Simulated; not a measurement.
Crystal: PtSe.

```
Pt Se
1.0
     3.70187    0.00000    0.00000
    -1.85094    3.20591    0.00000
     0.00000    0.00000    3.61284
Pt Se
1 1
Direct
  0.00000 0.00000 0.00000
  0.66667 0.33333 0.50000
```

The cell comes from a database or a generator and needn't be the stable form of this composition.

* Program: an electronic-structure code
* Task: relaxation of cell and atoms
* Functional: PBEsol0
* Potentials or basis: built-in PAW
* Cutoff: 420 eV (not typed: the program's choice for these potentials)
* k mesh: 4 × 4 × 4
* Occupations: fermi-dirac, width 0.05 eV
* Spin: no spin polarisation

At the start: volume 21.44 Å³/atom.

Where does the relaxation end?

It ends after 7 steps and the volume is 17.85 Å³/atom (-16.7 %); space group P-6m2 (No. 187, to 0.05 Å).

The path:
| step | energy change (eV) | largest force (eV/Å) | volume (Å³) |
| --- | --- | --- | --- |
| 1 | 0.0000 | 0.0000 | 42.88 |
| 2 | -0.4618 | 0.0000 | 37.90 |
| 3 | -0.5105 | 0.0000 | 34.53 |
| 4 | -0.5301 | 0.0000 | 35.68 |
| 5 | -0.5302 | 0.0000 | 35.69 |
| 6 | -0.5302 | 0.0000 | 35.70 |
| 7 | -0.5282 | 0.0000 | 35.70 |

Final structure:
```xyz
2
Lattice="3.5209 0.0000 0.0000 -1.7604 3.0492 0.0000 0.0000 0.0000 3.3249" Properties=species:S:1:pos:R:3 pbc="T T T"
Pt    0.0000    0.0000    0.0000
Se    1.7604    1.0164    1.6625
```

Caveat: the k mesh is coarse (spacing up to 0.49 Å⁻¹), so the values aren't converged, least of all with exact exchange; the volume moved by over 15 %; the plane-wave basis is chosen anew once the cell has moved, so the energies of steps on either side of that aren't comparable; the PAW data sets come from PBE, with cores solved anew for the run's functional, which leaves a small shift of forces and pressure.

The PBEsol0 cell relaxation behind this (2 atoms in its input) needed 1.9 min of wall time on one NVIDIA H100 GPU, with 2 threads of AMD EPYC 7R13 (Zen 3). The host was shared, so the time is rough. The program was a development build.
